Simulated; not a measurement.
**SrC3: one candidate structure**

Where does SrC3 go from the start given, random cell without symmetry?

Method: DFT PBE, scalar-relativistic, plane waves, PAW.

## 1. The starting structure

Symmetry: P1, No. 1, triclinic system. Conventional cell: a = 2.940 Å, b = 4.672 Å, c = 4.706 Å, α = 114.44°, β = 94.56°, γ = 103.94°. Around Sr (site symmetry 1) lie 5 C at 1.99 to 2.75 Å. C (site symmetry 1) is surrounded by 2 C at 1.71 to 2.12 Å and 1 Sr at 2.29 Å. C (site symmetry 1) has 4 C at 2.43 to 2.80 Å and 2 Sr at 2.70 to 2.75 Å as nearest neighbours. Around C (site symmetry 1) lie 1 C at 1.71 Å and 1 Sr at 1.99 Å.

Coordinates:

```cif
data_structure
_symmetry_space_group_name_H-M 'P 1'
_symmetry_Int_Tables_number 1
_cell_length_a 4.7058
_cell_length_b 4.8839
_cell_length_c 2.9405
_cell_angle_alpha 111.821
_cell_angle_beta 94.556
_cell_angle_gamma 63.671
_cell_volume 55.93
loop_
_atom_site_label
_atom_site_type_symbol
_atom_site_fract_x
_atom_site_fract_y
_atom_site_fract_z
_atom_site_occupancy
Sr1 Sr 0.11583 0.23175 0.44444 1
C1 C 0.31807 0.75618 0.59884 1
C2 C 0.76952 0.90802 0.40390 1
C3 C 0.35690 0.47311 0.83801 1
```

## 2. Coarse relaxation

input.yaml reads:

```yaml
crystal:
  lattice:
    - [4.7057785229, 0.0, 0.0]
    - [2.1661291441, 4.37728974, 0.0]
    - [-0.233563985, -1.1039176387, 2.7153551659]
  atoms:
    - { symbol: Sr, position: [0.1158326043, 0.2317543826, 0.4444433426] }
    - { symbol: C, position: [0.31806637, 0.7561781047, 0.5988443216] }
    - { symbol: C, position: [0.7695171151, 0.9080164835, 0.403899356] }
    - { symbol: C, position: [0.3568966862, 0.4731067936, 0.8380145825] }
basis:
  ecutwfc: 420
kpoints:
  mp_grid: { grid: [4, 4, 6] }
hamiltonian:
  xc: pbe
scf:
  occupations: { method: gaussian, width: 0.1 }
  lower_state_search: "off"
output:
  forces: true
  stress: true
  eigenvalues: true
relax:
  adjacent_minimum: "off"
  f_tol: 0.04
  max_steps: 70
  cell: { stress_tol: 0.4 }
```

Command:

```console
$ dft run input.yaml --threads 1 --pin off --max-ram 2560MiB --backend cpu --events-out ev --progress --plain --runs-dir out
```

Output:

```text
Warning: RAYON_NUM_THREADS=1 ignored (pool sized by the plan → 1); use --threads N
Engine: dft, aarch64-unknown-linux-gnu
Pseudopotentials: kind: paw
Pseudopotential: Sr, paw, valence charge 10, recommended cutoff 420 eV (normal), Sr.paw
Pseudopotential: C, paw, valence charge 4, recommended cutoff 420 eV (normal), C.paw
Functional definition: PBE
  parameter kappa = 0.804
  parameter beta = 0.06672455060314922
  exchange = pbe_x(kappa = kappa, mu = beta*pi^2/3)
  correlation = pbe_c(beta = beta)
Crystal: 4 atoms, lattice volume = 55.932 Å³
Basis set: ecut = 420 eV, 1087 PW (Γ), exchange–correlation on 64×72×40 points (8 copies of the dense FFT grid, shifted against one another)
Bands: 15, of which v1, the nominal top of the filled ones, is band 11 counted from 1 (10 counted from 0)
Symmetry: 1 space group operations
Space group: P1 (ITA 1), of the structure as read, at distance tolerance 3.8e-5 Å
k-points: 52 of 96 (time reversal used)
Non-local potential: Sr, projectors of the file, l = 0: 3, l = 1: 2, l = 2: 2
Non-local potential: C, projectors of the file, l = 0: 2, l = 1: 2, l = 2: 1
PAW form: soft (Blöchl's): semilocal exchange-correlation on the pseudo side does not see the compensation charge
PAW one-centre angular grid: Sr, 110 points (default); XC on 64 Gauss nodes
PAW one-centre angular grid: C, 110 points (default); XC on 64 Gauss nodes
Initial density: superposition of atomic densities (neutral atoms: chi_scale 0, normalization atom), corrected by the library's trained network
Initial wavefunctions: pseudopotential atomic-orbital guess
Functional: x = pbe(κ = 0.804, μ = 0.2195149727645171), c = pbe(β = 0.06672455060314922)
SCF iter   1: F=—  HF=-4285.341806 eV  |F-HF|=—  |Δ(HF+E_count)|=         —  Δρ=1.61e-2  dr2=2.96e-1  ethr=1.77e-3  ⟨swp⟩=7.5  Hψ=5551  notcnv=0
preconditioner: auto → Kerker (q_TF=auto, 2.335 Å⁻¹)  [metal: Δε(μ)=0.056 eV  Ē_g=10.490 eV  σ=0.100 eV  W_gap=0.31  n_scr=10 (ndim 8)  ℏωp=22.2 eV  f_vac=0.000  D(μ)=2.35/eV (n_scr^D=18)]
SCF iter   2: F=—  HF=-4285.316247 eV  |F-HF|=—  |Δ(HF+E_count)|=   2.56e-2  Δρ=7.83e-3  dr2=7.71e-2  ethr=1.35e-3  ⟨swp⟩=1.0  Hψ=1196  notcnv=0
SCF iter   3: F=—  HF=-4285.307786 eV  |F-HF|=—  |Δ(HF+E_count)|=   8.46e-3  Δρ=1.20e-3  dr2=6.21e-4  ethr=3.50e-4  ⟨swp⟩=1.0  Hψ=781  notcnv=0
SCF iter   4: F=—  HF=-4285.307738 eV  |F-HF|=—  |Δ(HF+E_count)|=   4.71e-5  Δρ=4.07e-4  dr2=1.84e-4  ethr=2.82e-6  ⟨swp⟩=2.0  Hψ=1153  notcnv=0
SCF iter   5: F=—  HF=-4285.307730 eV  |F-HF|=—  |Δ(HF+E_count)|=   8.72e-6  Δρ=9.76e-5  dr2=7.78e-6  ethr=8.34e-7  ⟨swp⟩=1.9  Hψ=1147  notcnv=0
SCF iter   6: F=—  HF=-4285.307732 eV  |F-HF|=—  |Δ(HF+E_count)|=   2.43e-6  Δρ=3.04e-5  dr2=8.97e-7  ethr=3.54e-8  ⟨swp⟩=2.6  Hψ=1323  notcnv=0
SCF iter   7: F=-4285.307732 eV  HF=-4285.307732 eV  |F-HF|=6.26e-9  |Δ(HF+E_count)|=   1.10e-7  Δρ=7.54e-6  dr2=5.53e-8  ethr=4.55e-10  ⟨swp⟩=4.6  Hψ=4105  notcnv=0
SCF 1 converged in 7 iterations: F = -4285.307732 eV  dr2 = 5.53e-8
relax step   1: F+E_penalty+E_count = -4285.30773229 eV  Δ(F+E_penalty+E_count) = +0.000e0 eV  max|allowed force component| = 7.404e0 eV/Å  Δτ_max = 0.0000 Å  P = +3.002 GPa  Ω = 55.932 Å³  (7 SCF iters, dr2 threshold 1.00e-7 eV, accepted)
Crystal: 4 atoms, lattice volume = 54.881 Å³
Basis set: ecut = 420 eV, 1059 PW (Γ), exchange–correlation on 64×72×40 points (8 copies of the dense FFT grid, shifted against one another)
Initial density: handed on by an earlier stage of this run
Initial wavefunctions: those handed on with the density
iter 1 solved again at ethr=2.84e-3 eV; its pass at ethr=3.10e-3 eV (dr2=6.24e-1 eV) is discarded
SCF iter   1: F=—  HF=-4288.599634 eV  |F-HF|=—  |Δ(HF+E_count)|=         —  Δρ=3.15e-2  dr2=6.15e-1  ethr=2.84e-3  ⟨swp⟩=1.0  Hψ=6458  notcnv=0
preconditioner: auto → Kerker (q_TF=auto, 2.343 Å⁻¹)  [metal: Δε(μ)=0.012 eV  Ē_g=11.009 eV  σ=0.100 eV  W_gap=0.06  n_scr=10 (ndim 8)  ℏωp=22.4 eV  f_vac=0.000  D(μ)=1.70/eV (n_scr^D=10)]
SCF iter   2: F=—  HF=-4288.493551 eV  |F-HF|=—  |Δ(HF+E_count)|=   1.06e-1  Δρ=1.58e-2  dr2=1.71e-1  ethr=2.80e-3  ⟨swp⟩=1.6  Hψ=838  notcnv=0
SCF iter   3: F=—  HF=-4288.449601 eV  |F-HF|=—  |Δ(HF+E_count)|=   4.40e-2  Δρ=2.59e-3  dr2=6.80e-3  ethr=7.79e-4  ⟨swp⟩=3.0  Hψ=1450  notcnv=0
SCF iter   4: F=—  HF=-4288.448349 eV  |F-HF|=—  |Δ(HF+E_count)|=   1.25e-3  Δρ=8.41e-4  dr2=5.28e-4  ethr=3.09e-5  ⟨swp⟩=2.1  Hψ=1368  notcnv=0
SCF iter   5: F=—  HF=-4288.448395 eV  |F-HF|=—  |Δ(HF+E_count)|=   4.52e-5  Δρ=2.13e-4  dr2=3.32e-5  ethr=2.40e-6  ⟨swp⟩=2.0  Hψ=1307  notcnv=0
SCF iter   6: F=—  HF=-4288.448407 eV  |F-HF|=—  |Δ(HF+E_count)|=   1.23e-5  Δρ=4.96e-5  dr2=1.73e-6  ethr=1.51e-7  ⟨swp⟩=2.0  Hψ=1223  notcnv=0
SCF iter   7: F=-4288.448408 eV  HF=-4288.448408 eV  |F-HF|=1.45e-8  |Δ(HF+E_count)|=   8.87e-7  Δρ=1.40e-5  dr2=1.53e-7  ethr=1.82e-9  ⟨swp⟩=7.0  Hψ=4526  notcnv=0
SCF 2 converged in 7 iterations: F = -4288.448408 eV  dr2 = 1.53e-7
relax step   2: F+E_penalty+E_count = -4288.44840787 eV  Δ(F+E_penalty+E_count) = -3.141e0 eV  max|allowed force component| = 3.225e0 eV/Å  Δτ_max = 0.1933 Å  P = -8.831 GPa  Ω = 54.881 Å³  energy of the carried Pulay correction = +1.680e-3 eV  (7 SCF iters, dr2 threshold 4.00e-7 eV, accepted)
Crystal: 4 atoms, lattice volume = 51.155 Å³
Basis set: ecut = 420 eV, 997 PW (Γ), exchange–correlation on 64×72×40 points (8 copies of the dense FFT grid, shifted against one another)
iter 1 solved again at ethr=1.52e-3 eV; its pass at ethr=3.10e-3 eV (dr2=3.35e-1 eV) is discarded
SCF iter   1: F=—  HF=-4290.312773 eV  |F-HF|=—  |Δ(HF+E_count)|=         —  Δρ=2.71e-2  dr2=3.35e-1  ethr=1.52e-3  ⟨swp⟩=1.0  Hψ=6523  notcnv=0
preconditioner: auto → none  [metal: Δε(μ)=0.030 eV  Ē_g=11.889 eV  σ=0.100 eV  W_gap=0.17  n_scr=8 (ndim 8)  ℏωp=23.2 eV  f_vac=0.000  D(μ)=2.84/eV (n_scr^D=30)]
SCF iter   2: F=—  HF=-4290.221850 eV  |F-HF|=—  |Δ(HF+E_count)|=   9.09e-2  Δρ=8.43e-3  dr2=1.64e-2  ethr=1.52e-3  ⟨swp⟩=2.2  Hψ=1264  notcnv=0
SCF iter   3: F=—  HF=-4290.218835 eV  |F-HF|=—  |Δ(HF+E_count)|=   3.02e-3  Δρ=3.48e-3  dr2=2.34e-3  ethr=7.46e-5  ⟨swp⟩=2.5  Hψ=1340  notcnv=0
SCF iter   4: F=—  HF=-4290.218754 eV  |F-HF|=—  |Δ(HF+E_count)|=   8.07e-5  Δρ=4.06e-4  dr2=3.86e-5  ethr=1.06e-5  ⟨swp⟩=2.1  Hψ=1235  notcnv=0
SCF iter   5: F=—  HF=-4290.218762 eV  |F-HF|=—  |Δ(HF+E_count)|=   8.31e-6  Δρ=8.71e-5  dr2=3.44e-6  ethr=1.76e-7  ⟨swp⟩=2.4  Hψ=1282  notcnv=0
SCF iter   6: F=-4290.218762 eV  HF=-4290.218762 eV  |F-HF|=7.41e-8  |Δ(HF+E_count)|=   3.96e-7  Δρ=2.28e-5  dr2=2.02e-7  ethr=1.82e-9  ⟨swp⟩=7.9  Hψ=4875  notcnv=0
SCF 3 converged in 6 iterations: F = -4290.218762 eV  dr2 = 2.02e-7
relax step   3: F+E_penalty+E_count = -4290.21876170 eV  Δ(F+E_penalty+E_count) = -1.770e0 eV  max|allowed force component| = 1.819e0 eV/Å  Δτ_max = 0.1671 Å  P = -9.603 GPa  Ω = 51.155 Å³  energy of the carried Pulay correction = +7.897e-3 eV  (6 SCF iters, dr2 threshold 4.00e-7 eV, accepted)
[... from here on, the SCF cycles and remarks between the steps are left out ...]
relax step   4: F+E_penalty+E_count = -4291.48787623 eV  Δ(F+E_penalty+E_count) = -1.269e0 eV  max|allowed force component| = 1.686e0 eV/Å  Δτ_max = 0.1514 Å  P = -5.827 GPa  Ω = 47.772 Å³  energy of the carried Pulay correction = +1.393e-2 eV  (6 SCF iters, dr2 threshold 4.00e-7 eV, accepted)
relax step   5: F+E_penalty+E_count = -4292.53173368 eV  Δ(F+E_penalty+E_count) = -1.044e0 eV  max|allowed force component| = 2.862e0 eV/Å  Δτ_max = 0.1954 Å  P = +1.155 GPa  Ω = 45.511 Å³  energy of the carried Pulay correction = +1.819e-2 eV  (6 SCF iters, dr2 threshold 4.00e-7 eV, accepted)
relax step   6: F+E_penalty+E_count = -4292.22734804 eV  Δ(F+E_penalty+E_count) = +3.044e-1 eV  max|allowed force component| = 9.781e0 eV/Å  Δτ_max = 0.1951 Å  P = +23.519 GPa  Ω = 44.478 Å³  energy of the carried Pulay correction = +2.020e-2 eV  (7 SCF iters, dr2 threshold 4.00e-7 eV, rejected (line search))
relax step   7: F+E_penalty+E_count = -4292.97048861 eV  Δ(F+E_penalty+E_count) = -4.388e-1 eV  max|allowed force component| = 2.289e0 eV/Å  Δτ_max = 0.0671 Å  P = -1.271 GPa  Ω = 45.928 Å³  energy of the carried Pulay correction = +1.739e-2 eV  (8 SCF iters, accepted)
relax step   8: F+E_penalty+E_count = -4293.17613494 eV  Δ(F+E_penalty+E_count) = -2.056e-1 eV  max|allowed force component| = 4.492e-1 eV/Å  Δτ_max = 0.0702 Å  P = +2.182 GPa  Ω = 45.588 Å³  energy of the carried Pulay correction = +1.804e-2 eV  (6 SCF iters, dr2 threshold 4.00e-7 eV, accepted)
relax step   9: F+E_penalty+E_count = -4293.24021227 eV  Δ(F+E_penalty+E_count) = -6.408e-2 eV  max|allowed force component| = 4.529e-1 eV/Å  Δτ_max = 0.0516 Å  P = -0.231 GPa  Ω = 45.934 Å³  energy of the carried Pulay correction = +1.738e-2 eV  (6 SCF iters, dr2 threshold 4.00e-7 eV, accepted)
relax step  10: F+E_penalty+E_count = -4293.38380764 eV  Δ(F+E_penalty+E_count) = -1.436e-1 eV  max|allowed force component| = 1.113e0 eV/Å  Δτ_max = 0.1144 Å  P = -3.162 GPa  Ω = 45.382 Å³  energy of the carried Pulay correction = +1.844e-2 eV  (6 SCF iters, dr2 threshold 4.00e-7 eV, accepted)
relax step  11: F+E_penalty+E_count = -4293.78491188 eV  Δ(F+E_penalty+E_count) = -4.011e-1 eV  max|allowed force component| = 2.211e0 eV/Å  Δτ_max = 0.1471 Å  P = -2.044 GPa  Ω = 44.137 Å³  energy of the carried Pulay correction = +2.087e-2 eV  (7 SCF iters, dr2 threshold 4.00e-7 eV, accepted)
relax step  12: F+E_penalty+E_count = -4293.31098626 eV  Δ(F+E_penalty+E_count) = +4.739e-1 eV  max|allowed force component| = 5.098e0 eV/Å  Δτ_max = 0.1925 Å  P = +13.588 GPa  Ω = 43.503 Å³  energy of the carried Pulay correction = +2.213e-2 eV  (8 SCF iters, dr2 threshold 4.00e-7 eV, rejected (line search))
relax step  13: F+E_penalty+E_count = -4294.04660774 eV  Δ(F+E_penalty+E_count) = -2.617e-1 eV  max|allowed force component| = 1.300e0 eV/Å  Δτ_max = 0.0797 Å  P = -6.796 GPa  Ω = 45.140 Å³  energy of the carried Pulay correction = +1.890e-2 eV  (9 SCF iters, accepted)
relax step  14: F+E_penalty+E_count = -4294.22568827 eV  Δ(F+E_penalty+E_count) = -1.791e-1 eV  max|allowed force component| = 4.924e-1 eV/Å  Δτ_max = 0.0735 Å  P = -3.596 GPa  Ω = 44.501 Å³  energy of the carried Pulay correction = +2.015e-2 eV  (7 SCF iters, dr2 threshold 4.00e-7 eV, accepted)
relax step  15: F+E_penalty+E_count = -4294.33704307 eV  Δ(F+E_penalty+E_count) = -1.114e-1 eV  max|allowed force component| = 4.459e-1 eV/Å  Δτ_max = 0.1500 Å  P = -1.989 GPa  Ω = 43.951 Å³  energy of the carried Pulay correction = +2.124e-2 eV  (7 SCF iters, dr2 threshold 4.00e-7 eV, accepted)
relax step  16: F+E_penalty+E_count = -4294.36165970 eV  Δ(F+E_penalty+E_count) = -2.462e-2 eV  max|allowed force component| = 3.428e-1 eV/Å  Δτ_max = 0.1533 Å  P = +2.058 GPa  Ω = 43.121 Å³  energy of the carried Pulay correction = +2.290e-2 eV  (7 SCF iters, dr2 threshold 4.00e-7 eV, accepted)
relax step  17: F+E_penalty+E_count = -4294.39013667 eV  Δ(F+E_penalty+E_count) = -2.848e-2 eV  max|allowed force component| = 1.090e-1 eV/Å  Δτ_max = 0.0855 Å  P = +0.231 GPa  Ω = 43.661 Å³  energy of the carried Pulay correction = +2.182e-2 eV  (6 SCF iters, dr2 threshold 4.00e-7 eV, accepted)
relax step  18: F+E_penalty+E_count = -4294.39231922 eV  Δ(F+E_penalty+E_count) = -2.183e-3 eV  max|allowed force component| = 6.897e-2 eV/Å  Δτ_max = 0.0170 Å  P = +0.361 GPa  Ω = 43.742 Å³  energy of the carried Pulay correction = +2.165e-2 eV  (6 SCF iters, dr2 threshold 4.00e-7 eV, accepted)
relax step  19: F+E_penalty+E_count = -4294.39251241 eV  Δ(F+E_penalty+E_count) = -1.932e-4 eV  max|allowed force component| = 4.432e-2 eV/Å  Δτ_max = 0.0133 Å  P = +0.002 GPa  Ω = 43.770 Å³  energy of the carried Pulay correction = +2.160e-2 eV  (6 SCF iters, dr2 threshold 4.00e-7 eV, accepted)
relax step  20: F+E_penalty+E_count = -4294.39252281 eV  Δ(F+E_penalty+E_count) = -1.040e-5 eV  max|allowed force component| = 2.994e-2 eV/Å  Δτ_max = 0.0047 Å  P = -0.009 GPa  Ω = 43.794 Å³  energy of the carried Pulay correction = +2.155e-2 eV  (6 SCF iters, dr2 threshold 1.23e-7 eV, accepted)
relax step  21: F+E_penalty+E_count = -4294.41346220 eV  Δ(F+E_penalty+E_count) = -2.094e-2 eV  max|allowed force component| = 2.497e-2 eV/Å  Δτ_max = 0.0000 Å  P = +0.416 GPa  Ω = 43.794 Å³  stress off target by 1.62e0 GPa  SCF on the basis re-selected at this cell (its energy is not comparable with the rows above)  (6 SCF iters)
relax step  22: F+E_penalty+E_count = -4294.41443242 eV  Δ(F+E_penalty+E_count) = -9.702e-4 eV  max|allowed force component| = 4.293e-2 eV/Å  Δτ_max = 0.0074 Å  P = -0.133 GPa  Ω = 44.054 Å³  energy of the carried Pulay correction = -6.093e-4 eV  (6 SCF iters, dr2 threshold 4.00e-7 eV, accepted)
relax step  23: F+E_penalty+E_count = -4294.41435301 eV  Δ(F+E_penalty+E_count) = +7.941e-5 eV  max|allowed force component| = 1.083e-1 eV/Å  Δτ_max = 0.0121 Å  P = +0.321 GPa  Ω = 44.048 Å³  energy of the carried Pulay correction = -6.026e-4 eV  (6 SCF iters, dr2 threshold 1.15e-7 eV, rejected (line search))
relax step  24: F+E_penalty+E_count = -4294.41489962 eV  Δ(F+E_penalty+E_count) = -4.672e-4 eV  max|allowed force component| = 1.765e-2 eV/Å  Δτ_max = 0.0041 Å  P = -0.060 GPa  Ω = 44.061 Å³  energy of the carried Pulay correction = -6.246e-4 eV  (6 SCF iters, accepted)
iter 1 solved again at ethr=1.36e-6 eV; its pass at ethr=3.10e-3 eV (dr2=2.99e-4 eV) is discarded
SCF iter   1: F=—  HF=-4294.415571 eV  |F-HF|=—  |Δ(HF+E_count)|=         —  Δρ=4.53e-5  dr2=1.15e-7  ethr=1.36e-6  ⟨swp⟩=3.5  Hψ=7754  notcnv=0
eigensolver tolerance schedule: the retry pair's looser diagonalisation over-reported the residual by 2597.65 of it (diagonalisation noise at an unbounded share of the residual, at the tolerance the schedule requests for it); recorded, not acted on — ethr = c·dr2/N_el stays at c = 1.0e-1
preconditioner: auto → none  [metal: Δε(μ)=0.015 eV  Ē_g=14.257 eV  σ=0.100 eV  W_gap=0.09  n_scr=6 (ndim 8)  ℏωp=25.0 eV  f_vac=0.000  D(μ)=1.85/eV (n_scr^D=16)]
SCF iter   2: F=—  HF=-4294.415570 eV  |F-HF|=—  |Δ(HF+E_count)|=   1.04e-6  Δρ=2.31e-5  dr2=2.86e-8  ethr=5.23e-10  ⟨swp⟩=3.8  Hψ=1946  notcnv=0
SCF iter   3: F=—  HF=-4294.415570 eV  |F-HF|=—  |Δ(HF+E_count)|=   1.78e-7  Δρ=2.81e-6  dr2=5.36e-9  ethr=1.30e-10  ⟨swp⟩=2.0  Hψ=1279  notcnv=0
iter 4 did not close the SCF: its close was put off for the readings that it lacked (scf_convergence_deferred on its scf_iter line)
SCF iter   4: F=-4294.415570 eV  HF=-4294.415570 eV  |F-HF|=3.64e-12  |Δ(HF+E_count)|=  9.09e-10  Δρ=1.09e-6  dr2=3.27e-10  ethr=2.44e-11  ⟨swp⟩=2.2  Hψ=1232  notcnv=0
iter 5 did not close the SCF: its close was put off for the readings that it lacked (scf_convergence_deferred on its scf_iter line)
SCF iter   5: F=-4294.415570 eV  HF=-4294.415570 eV  |F-HF|=8.19e-12  |Δ(HF+E_count)|=  9.19e-11  Δρ=4.16e-7  dr2=4.64e-11  ethr=1.49e-12  ⟨swp⟩=2.6  Hψ=1284  notcnv=0
SCF iter   6: F=-4294.415570 eV  HF=-4294.415570 eV  |F-HF|=0.00e0  |Δ(HF+E_count)|=  3.00e-11  Δρ=5.68e-8  dr2=6.11e-13  ethr=1.00e-12  ⟨swp⟩=2.9  Hψ=2534  notcnv=0
SCF 25 converged in 6 iterations: F = -4294.415570 eV  dr2 = 6.11e-13
relax step  25: F+E_penalty+E_count = -4294.41556995 eV  Δ(F+E_penalty+E_count) = -6.703e-4 eV  max|allowed force component| = 1.761e-2 eV/Å  Δτ_max = 0.0000 Å  P = -0.039 GPa  Ω = 44.061 Å³  stress off target by 2.43e-1 GPa  SCF on the basis re-selected at this cell (its energy is not comparable with the rows above)  (6 SCF iters)
basis re-selected at this cell: Δ(F+E_penalty+E_count) = -6.703e-4 eV, ΔP = +0.020 GPa vs the last step (what re-selecting the basis moved, of the pressure what is left beyond the Pulay correction that the steps carried, after the strain that the cell walked since its last selection, with what the two solves' SCF thresholds leave and, on support functions, any second-order correction that the steps lacked; it is no measure of the basis error at this ecutwfc). This SCF's stress stands 2.43e-1 GPa from its target on what of the cell is left free (relax.cell.stress_tol is 4.00e-1 GPa) and its largest allowed force component is 1.76e-2 eV/Å (relax.f_tol is 4.00e-2 eV/Å): within both
SCF converged after 6 iterations
Free energy (F): -4294.415570 eV
Harris-Foulkes:  -4294.415570 eV  (|F-HF|=0.00e0)
Internal energy: -4294.406330 eV  (E = F + TS)
E sigma→0 (E₀):  -4294.410950 eV
Entropy (-TS):   -0.009240 eV (-2.310 meV/atom)
Fermi energy:    12.822518 eV
--- Per-component energies (eV) ---
  E_band       = -17.547303
  E_kinetic    = 518.236612
  E_local      = -776.275847  (includes V_loc(G=0)·N_el)
  E_nonlocal   = 280.638795
  E_hartree    = 181.004462
  E_xc         = -318.901731
  E_vxc        = -342.885873  (∫ρ·V_xc dr)
  E_paw        = -2991.429706  (= ΣΔE_a)
  E_vpaw       = -59.269939  (= ΣTr[D̂ρ^β])
  E_aug_tail   = 0.000021  (compensation charges beyond the density's cutoff)
  E_ewald      = -1187.678935
  E_smearing   = -0.009240  (= −TS)
  E_closure    = 0.000000  (closes the sum)
  Σ components = -4294.415570   (vs F -4294.415570, Δ=0.00e0)
--- Forces (eV/Å), atoms counted from 1 ---
  atom   1  Sr     0.01146628     0.01076819     0.00579473
  atom   2  C      0.00218186    -0.01312290    -0.00082983
  atom   3  C     -0.01760696     0.00820764     0.00485032
  atom   4  C      0.00395827    -0.00585315    -0.00981533
  max |Σ_I F_I| component: 5.40e-7 eV/Å
--- Stress (GPa, compression-positive) ---
        0.068016       0.135156       0.071293
        0.135156      -0.048204       0.140793
        0.071293       0.140794      -0.137749
  P = ⅓ Tr σ = -0.0393 GPa (-0.393 kbar)
--- Band table (eV; the first three rows and the last of 52) ---
  k-point 0: bands = ["-23.5036", "-5.9835", "-5.7528", "-5.2461", "-3.8364", "1.0873", "2.4678", "6.3127", "7.1546", "9.8615", "12.0536", "12.7267", "14.1796", "15.6106", "16.2818"]
  k-point 1: bands = ["-23.3546", "-5.8997", "-5.5050", "-5.1348", "-4.6070", "0.6403", "3.0624", "5.5915", "6.3399", "10.2342", "10.9309", "12.9596", "15.0991", "16.0137", "17.9511"]
  k-point 2: bands = ["-23.0364", "-6.8136", "-5.3136", "-5.0354", "-3.9337", "-0.2379", "3.0135", "4.0157", "6.3825", "9.6923", "10.4099", "12.9111", "14.6219", "17.1434", "18.2143"]
  k-point 51: bands = ["-22.8624", "-7.4025", "-5.2645", "-4.9634", "-3.2030", "-1.0574", "2.4490", "4.0100", "7.6527", "8.6462", "10.7433", "13.0224", "15.2307", "15.8478", "17.3751"]
--- Relaxed structure (23 steps of the walk, 20 accepted, 2 SCFs on fresh bases) ---
  F+E_penalty+E_count = -4294.41556995 eV   max|allowed force component| = 1.761e-2 eV/Å   (the final SCF, on the basis selected at the relaxed cell)
  cell:  # Å, volume = 44.0609 Å³
    - [4.53578955180226, 0.8469113430057282, 0.5402153870873164]
    - [2.8756734313437886, 4.289509745423905, 0.29968334883958436]
    - [-0.11208364528982839, -0.993853524415597, 2.586391832116815]
  atoms:
    - { symbol: Sr, position: [0.12627904174317012, 0.21769811535612055, 0.2583230209668855] }
    - { symbol: C, position: [0.21553227169894604, 0.6782780171663123, 0.48859068812161843] }
    - { symbol: C, position: [0.7774338143053992, 1.0283663206886335, 0.6644213910549757] }
    - { symbol: C, position: [0.44106764785248476, 0.4447133111889339, 0.8738665025565209] }
```

It took 2.7 min on 1 thread of Arm Neoverse V1, shared host; peak memory 0.35 GiB.

Step by step:

| step | E - E(step 1) (eV/cell) | largest force component (eV/Å) | pressure (GPa) | volume (Å³) |
| --- | --- | --- | --- | --- |
| 1 | 0.0000 | 7.4042 | 3.00 | 55.93 |
| 2 | -3.1407 | 3.2249 | -8.83 | 54.88 |
| 3 | -4.9110 | 1.8194 | -9.60 | 51.15 |
| 4 | -6.1801 | 1.6861 | -5.83 | 47.77 |
| 5 | -7.2240 | 2.8620 | 1.16 | 45.51 |
| 6 | -6.9196 | 9.7812 | 23.52 | 44.48 |
| 7 | -7.6628 | 2.2886 | -1.27 | 45.93 |
| 8 | -7.8684 | 0.4492 | 2.18 | 45.59 |
| 9 | -7.9325 | 0.4529 | -0.23 | 45.93 |
| 10 | -8.0761 | 1.1133 | -3.16 | 45.38 |
| 11 | -8.4772 | 2.2109 | -2.04 | 44.14 |
| 12 | -8.0033 | 5.0981 | 13.59 | 43.50 |
| 13 | -8.7389 | 1.3002 | -6.80 | 45.14 |
| 14 | -8.9180 | 0.4924 | -3.60 | 44.50 |
| 15 | -9.0293 | 0.4459 | -1.99 | 43.95 |
| 16 | -9.0539 | 0.3428 | 2.06 | 43.12 |
| 17 | -9.0824 | 0.1090 | 0.23 | 43.66 |
| 18 | -9.0846 | 0.0690 | 0.36 | 43.74 |
| 19 | -9.0848 | 0.0443 | 0.00 | 43.77 |
| 20 | -9.0848 | 0.0299 | -0.01 | 43.79 |
| 21 | -9.1057 | 0.0250 | 0.42 | 43.79 |
| 22 | -9.1067 | 0.0429 | -0.13 | 44.05 |
| 23 | -9.1066 | 0.1083 | 0.32 | 44.05 |
| 24 | -9.1072 | 0.0177 | -0.06 | 44.06 |
| 25 | -9.1078 | 0.0176 | -0.04 | 44.06 |

Step 1 is the start. Steps 21, 25 each repeat the geometry before them on a plane-wave basis chosen anew, so the energy can jump there without any move. Steps 6, 12, 23 were tried and not accepted.

|  | before | after | change |
| --- | --- | --- | --- |
| a (Å) | 4.706 | 4.646 | -1.3 % |
| b (Å) | 4.884 | 5.173 | +5.9 % |
| c (Å) | 2.940 | 2.773 | -5.7 % |
| α (°) | 111.82 | 105.40 | -5.7 % |
| β (°) | 94.56 | 89.79 | -5.0 % |
| γ (°) | 63.67 | 45.52 | -28.5 % |
| volume (Å³/atom) | 13.98 | 11.02 | -21.2 % |
| shortest distance (Å) | 1.708 | 1.421 | -16.8 % |
| space group (0.01 Å) | P1 | P1 | same |

[end of part 1 of 3]
